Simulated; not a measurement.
# ZrSe2: the cost of one run

Method: DFT PBE+D3(BJ), scalar-relativistic, plane waves, PAW.

7 further runs of the same task are left out: 7 set aside as unsound or not needed. Runs told in other sessions of the task aren't counted.

## (1) The system as given

It takes space group Cm (No. 8, monoclinic). Conventional cell: a = 6.503 Å, b = 3.755 Å, c = 23.875 Å, α = 90.00°, β = 90.00°, γ = 90.00°. Zr (site symmetry m) is surrounded by 6 Se at 2.69 Å. Around Se (site symmetry m) lie 3 Zr at 2.69 Å.

As a file:

```xyz
6
Lattice="3.7546 0.0000 0.0000 -1.8773 3.2516 0.0000 0.0000 0.0000 23.8752" Properties=species:S:1:pos:R:3 pbc="T T T"
Zr    0.0000    0.0000    6.0938
Se    0.0000    2.1677    7.6876
Se    1.8773    1.0839    4.5000
Zr    3.1289    2.5290   12.0914
Se    3.1289    0.3613   13.6852
Se    1.2515    1.4452   10.4976
```

This is the geometry of the first run shown, built on a cell relaxed beforehand with the same method.

## (2) The scan

Atoms count from 1 in the order of the input.

The upper layer of a bilayer is slid along a line and lifted, both layers rigid.

First coordinate, slide of the upper layer along the long diagonal of the hexagonal surface cell, from Se6 above Se2: 9 values from 0.00 to 5.78 Å, periodic. Second coordinate, distance between the facing planes of atoms: 6 values from 2.81 to 4.61 Å.

Nothing else is relaxed. Energies count from the two layers apart. Points are written as (first, second).

## (3) Point (1.45 Å, 2.81 Å)

The cell repeats along c, and a dipole correction in the vacuum removes the field between the copies.

input.yaml reads:

```yaml
crystal:
  lattice:
    - [3.7546339992, 0.0, 0.0]
    - [-1.8773169996, 3.2516084253, 0.0]
    - [0.0, 0.0, 23.875211653]
  atoms:
    - { symbol: Zr, position: [0.0, 0.0, 0.2552355557] }
    - { symbol: Se, position: [0.3333333333, 0.6666666667, 0.3219911069] }
    - { symbol: Se, position: [0.6666666667, 0.3333333333, 0.1884800045] }
    - { symbol: Zr, position: [1.2222222222, 0.7777777778, 0.5064419497] }
    - { symbol: Se, position: [0.8888888889, 0.1111111111, 0.5731975009] }
    - { symbol: Se, position: [0.5555555556, 0.4444444444, 0.4396863986] }
basis:
  ecutwfc: 420
kpoints:
  mp_grid: { grid: [9, 9, 1] }
hamiltonian:
  xc: pbe
  pseudopotentials: { kind: paw, paw: { folder: soft_1 } }
  dispersion: d3bj
scf:
  occupations: { method: gaussian, width: 0.05 }
output:
  forces: true
  eigenvalues: true
efield:
  axis: 3
  dipole_correction: true
  ramp_width: 0.04
```

Started as:

```bash
$ dft run input.yaml --threads 2 --pin off --max-ram 6144MiB --backend cpu --events-out ev --progress --plain --runs-dir out
```

What time and memory should one allow on 2 threads of Intel Xeon 6975P-C (Granite Rapids), shared host?

About 14 s, with a peak of 0.7 GiB.
